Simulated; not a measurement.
# TiSe (P4/nmm): band structure with PBEsol

Aim: the band structure of TiSe with PBEsol.

Program: an electronic-structure code. These are calculated values, not measurements. Logs are shortened: lines on timing, memory, paths and dates and some standing lists are left out, and cuts for length are marked.

## (1) The structure

The structure is tetragonal, space group P4/nmm (No. 129). The conventional cell has a = 4.178 Å, b = 4.178 Å, c = 5.984 Å, α = 90.00°, β = 90.00°, γ = 90.00°. Se (site symmetry 4mm) has 4 Ti at 2.53 Å as nearest neighbours. Ti (site symmetry -4m2) has 4 Se at 2.53 Å as nearest neighbours.

The cell comes from a database or a generator and needn't be the stable form of this composition.

## (2) Band structure, PBEsol

Input file input.yaml:

```yaml
crystal:
  lattice:
    - [4.178357, 0.0, 0.0]
    - [0.0, 4.178357, 0.0]
    - [0.0, 0.0, 5.984423]
  atoms:
    - { symbol: Se, position: [0.0, 0.5, 0.760556] }
    - { symbol: Se, position: [0.5, 0.0, 0.239444] }
    - { symbol: Ti, position: [0.0, 0.0, 0.0] }
    - { symbol: Ti, position: [0.5, 0.5, 0.0] }
hamiltonian:
  xc: pbesol
  pseudopotentials: { kind: paw }
kpoints:
  mp_grid: { grid: [7, 7, 5] }
  band_path:
    path:
      - [[0.0, 0.0, 0.0], [0.0, 0.5, 0.0], [0.5, 0.5, 0.0], [0.0, 0.0, 0.0], [0.0, 0.0, 0.5], [0.0, 0.5, 0.5], [0.5, 0.5, 0.5], [0.0, 0.0, 0.5]]
      - [[0.0, 0.5, 0.0], [0.0, 0.5, 0.5]]
      - [[0.5, 0.5, 0.0], [0.5, 0.5, 0.5]]
    npoints: 14
scf:
  occupations: { method: fermi_dirac, width: 0.05 }
  n_extra_bands: 10
output:
  forces: true
  stress: true
  eigenvalues: true
  fatbands: true
```

Potentials or basis: built-in PAW.

Command:

```bash
> dft run input.yaml --threads 2 --pin off --max-ram 5632MiB --backend cpu --events-out ev --progress --plain --runs-dir out
```

The log of the run:

```text
Warning: RAYON_NUM_THREADS=2 ignored (pool sized by the plan → 2); use --threads N
scf.n_extra_bands = 10 over 28 filled bands (N_el = 56.0): the run solves 38 bands
Engine: dft, aarch64-unknown-linux-gnu
Pseudopotentials: kind: paw
Pseudopotential: Se, paw, valence charge 16, recommended cutoff 420 eV (normal), Se.paw
Pseudopotential: Ti, paw, valence charge 12, recommended cutoff 420 eV (normal), Ti.paw
Functional definition: PBEsol
  exchange = pbesol_x
  correlation = pbesol_c
Crystal: 4 atoms, lattice volume = 104.480 Å³
Basis set: ecut = 420 eV, 1989 PW (Γ), exchange–correlation on 60×60×90 points (8 copies of the dense FFT grid, shifted against one another)
Bands: 38, of which v1, the nominal top of the filled ones, is band 28 counted from 1 (27 counted from 0)
Symmetry: 16 space group operations
Space group: P4/nmm (ITA 129), of the structure as read, at distance tolerance 4.7e-5 Å
k-points: 30 of 245
Non-local potential: Se, projectors of the file, l = 0: 2, l = 1: 2, l = 2: 3, l = 3: 1
Non-local potential: Ti, projectors of the file, l = 0: 3, l = 1: 2, l = 2: 3, l = 3: 1
PAW form: soft (Blöchl's): semilocal exchange-correlation on the pseudo side does not see the compensation charge
PAW frozen core: Se, regenerated for the run's functional, and the local potential with it (the file was generated under x = pbe(κ = 0.804, μ = 0.2195149727645171), c = pbe(β = 0.06672455060314922))
PAW frozen core: Ti, regenerated for the run's functional, and the local potential with it (the file was generated under x = pbe(κ = 0.804, μ = 0.2195149727645171), c = pbe(β = 0.06672455060314922))
PAW one-centre angular grid: Se, 590 points (default); XC on 64 Gauss nodes
PAW one-centre angular grid: Ti, 590 points (default); XC on 64 Gauss nodes
Initial density: superposition of atomic densities (neutral atoms: chi_scale 0, normalization atom), corrected by the library's trained network
Initial wavefunctions: pseudopotential atomic-orbital guess
Functional: x = pbesol(κ = 0.804, μ = 0.12345679012345678), c = pbesol(β = 0.046)
SCF iter   1: F=—  HF=-15799.473240 eV  |F-HF|=—  |Δ(HF+E_count)|=         —  Δρ=5.90e-3  dr2=3.28e-2  ethr=1.77e-3  ⟨swp⟩=5.8  Hψ=4376  notcnv=0  defer=28
preconditioner: auto → LDOS  [metal: Δε(μ)=0.064 eV  Ē_g=7.507 eV  σ=0.050 eV  W_gap=0.28  n_scr=28 (ndim 8)  ℏωp=16.2 eV  f_vac=0.188  D(μ)=3.95/eV (n_scr^D=36)  β→1.0]
SCF iter   2: F=—  HF=-15799.468431 eV  |F-HF|=—  |Δ(HF+E_count)|=   4.81e-3  Δρ=2.75e-3  dr2=6.46e-3  ethr=5.85e-5  ⟨swp⟩=2.0  Hψ=2476  notcnv=0  defer=44
SCF iter   3: F=—  HF=-15799.466316 eV  |F-HF|=—  |Δ(HF+E_count)|=   2.12e-3  Δρ=8.16e-4  dr2=8.08e-4  ethr=1.15e-5  ⟨swp⟩=2.0  Hψ=2192  notcnv=0  defer=44
SCF iter   4: F=—  HF=-15799.466139 eV  |F-HF|=—  |Δ(HF+E_count)|=   1.77e-4  Δρ=2.25e-4  dr2=6.98e-5  ethr=1.44e-6  ⟨swp⟩=2.0  Hψ=1382  notcnv=0  defer=44
SCF iter   5: F=—  HF=-15799.466045 eV  |F-HF|=—  |Δ(HF+E_count)|=   9.36e-5  Δρ=4.79e-5  dr2=3.31e-6  ethr=1.25e-7  ⟨swp⟩=2.1  Hψ=1571  notcnv=0  defer=44
SCF iter   6: F=—  HF=-15799.466045 eV  |F-HF|=—  |Δ(HF+E_count)|=   5.31e-7  Δρ=1.20e-5  dr2=1.23e-7  ethr=5.90e-9  ⟨swp⟩=2.0  Hψ=1875  notcnv=0  defer=44
SCF iter   7: F=-15799.466045 eV  HF=-15799.466045 eV  |F-HF|=1.21e-8  |Δ(HF+E_count)|=   4.67e-9  Δρ=4.36e-6  dr2=1.88e-8  ethr=1.79e-10  ⟨swp⟩=9.2  Hψ=4273  notcnv=0
SCF 1 converged in 7 iterations: F = -15799.466045 eV  dr2 = 1.88e-8
NSCF: frozen V_eff on 129 k-points
SCF converged after 7 iterations
Free energy (F): -15799.466045 eV
Harris-Foulkes:  -15799.466045 eV  (|F-HF|=1.21e-8)
Internal energy: -15799.433649 eV  (E = F + TS)
E sigma→0 (E₀):  -15799.449847 eV
Entropy (-TS):   -0.032396 eV (-8.099 meV/atom)
Fermi energy:    7.827264 eV
--- Per-component energies (eV) ---
  E_band       = -1256.452141
  E_kinetic    = 783.187906
  E_local      = -8457.329856  (includes V_loc(G=0)·N_el)
  E_nonlocal   = -1164.314789
  E_hartree    = 3963.829813
  E_xc         = -399.772028
  E_vxc        = -438.824157  (∫ρ·V_xc dr)
  E_paw        = -5781.876871  (= ΣΔE_a)
  E_vpaw       = 93.163424  (= ΣTr[D̂ρ^β])
  E_aug_tail   = -0.000955  (compensation charges beyond the density's cutoff)
  E_ewald      = -4745.452538
  E_core_change = 2.295669  (= ΣΔE_core)
  E_smearing   = -0.032396  (= −TS)
  E_closure    = -0.000000  (closes the sum)
  Σ components = -15799.466045   (vs F -15799.466045, Δ=0.00e0)
--- Forces (eV/Å), atoms counted from 1 ---
  atom   1  Se     0.00000000     0.00000000     0.34418980
  atom   2  Se     0.00000000     0.00000000    -0.34418980
  atom   3  Ti     0.00000000     0.00000000     0.00000000
  atom   4  Ti     0.00000000     0.00000000    -0.00000000
  max |Σ_I F_I| component: 0.00e0 eV/Å
--- Stress (GPa, compression-positive) ---
       -3.128525       0.000000       0.000000
        0.000000      -3.128525       0.000000
        0.000000       0.000000      -2.271509
  P = ⅓ Tr σ = -2.8429 GPa (-28.429 kbar)
--- Band table (eV; the first three rows and the last of 30) ---
  k-point 0: bands = ["-49.1140", "-49.0425", "-40.3682", "-40.3682", "-40.3678", "-40.3678", "-40.3650", "-40.3649", "-40.3611", "-40.3599", "-40.3481", "-40.3480", "-25.6953", "-25.6075", "-25.5424", "-25.5424", "-25.2547", "-25.2547", "-6.2227", "-5.5909", "2.8037", "3.9441", "4.0176", "4.0176", "4.4924", "4.4924", "6.5263", "8.5499", "8.6396", "8.8910", "9.1652", "9.5910", "9.5910", "9.9937", "10.9188", "10.9188", "11.0432", "12.9213"]
  k-point 1: bands = ["-49.1140", "-49.0425", "-40.3682", "-40.3682", "-40.3678", "-40.3678", "-40.3650", "-40.3649", "-40.3611", "-40.3599", "-40.3481", "-40.3480", "-25.6954", "-25.6075", "-25.5424", "-25.5424", "-25.2547", "-25.2547", "-6.1839", "-5.6346", "2.8766", "3.7939", "3.9599", "3.9599", "4.5605", "4.5605", "6.5271", "8.4597", "8.5937", "8.9306", "9.6126", "9.6126", "9.7921", "9.9918", "10.8390", "10.8390", "11.0432", "12.6622"]
  k-point 2: bands = ["-49.1140", "-49.0425", "-40.3682", "-40.3682", "-40.3678", "-40.3678", "-40.3650", "-40.3649", "-40.3611", "-40.3599", "-40.3481", "-40.3480", "-25.6954", "-25.6075", "-25.5424", "-25.5424", "-25.2547", "-25.2547", "-6.1033", "-5.7232", "3.0883", "3.4625", "3.8875", "3.8875", "4.6500", "4.6500", "6.5284", "8.3428", "8.6690", "9.1280", "9.6547", "9.6547", "9.9882", "10.7064", "10.7064", "10.7871", "11.0432", "11.9628"]
  k-point 29: bands = ["-49.0794", "-49.0759", "-40.3678", "-40.3678", "-40.3670", "-40.3669", "-40.3649", "-40.3648", "-40.3608", "-40.3607", "-40.3482", "-40.3481", "-25.6502", "-25.6456", "-25.5994", "-25.5858", "-25.2387", "-25.2241", "-5.5715", "-5.5532", "2.8353", "2.9265", "4.0067", "4.0647", "4.6920", "4.6988", "7.1101", "7.1626", "7.5323", "7.5432", "8.9010", "9.0293", "9.2576", "9.3369", "10.6754", "10.7430", "13.5076", "13.6760"]
```

It took 13 s on 2 threads of Arm Neoverse V2, shared host; peak memory 0.49 GiB.

What came out:

* Free energy: -15799.4660 eV
* Pressure: -2.8 GPa
* Largest force: 0.344 eV/Å
* Band gap on the k mesh: none (metal or under the smearing width)

Forces on the atoms (eV/Å):
```
Se   0.000  0.000  0.344
Se   0.000  0.000 -0.344
Ti   0.000  0.000  0.000
Ti   0.000  0.000  0.000
```

Stress tensor (GPa, compression positive):
```
-3.13  0.00  0.00
 0.00 -3.13  0.00
 0.00  0.00 -2.27
```

Levels at the corners of the path, in eV from the Fermi level:
```tsv
point	band 25	band 26	band 27	band 28	band 29	band 30
Γ	-3.33	-3.33	-1.30	0.72	0.81	1.06
X	-3.54	-3.54	0.14	0.14	0.18	0.18
M	-3.00	-3.00	-0.88	-0.88	-0.56	-0.56
Γ	-3.33	-3.33	-1.30	0.72	0.81	1.06
Z	-3.16	-3.16	-1.30	0.50	0.86	1.34
R	-3.33	-3.33	0.13	0.13	0.29	0.29
A	-3.13	-3.13	-0.70	-0.70	-0.36	-0.36
Z	-3.16	-3.16	-1.30	0.50	0.86	1.34
X	-3.54	-3.54	0.14	0.14	0.18	0.18
R	-3.33	-3.33	0.13	0.13	0.29	0.29
M	-3.00	-3.00	-0.88	-0.88	-0.56	-0.56
A	-3.13	-3.13	-0.70	-0.70	-0.36	-0.36
```

Caveat: this functional lacks dispersion, which binds the layers, so the pressure and a relaxed spacing across them are unreliable; the PAW data sets come from PBE, with cores solved anew for the run's functional, which leaves a small shift of forces and pressure.

## (3) The reference run

An earlier run on the cell as given: functional PBEsol; potentials or basis built-in PAW; cutoff 420 eV (not typed: the program's choice for these potentials); k mesh 7 × 7 × 5; occupations fermi-dirac, width 0.05 eV; no spin polarisation.

* Pressure: -2.8 GPa
* Largest force: 0.344 eV/Å
* Band gap on the k mesh: none (metal or under the smearing width)
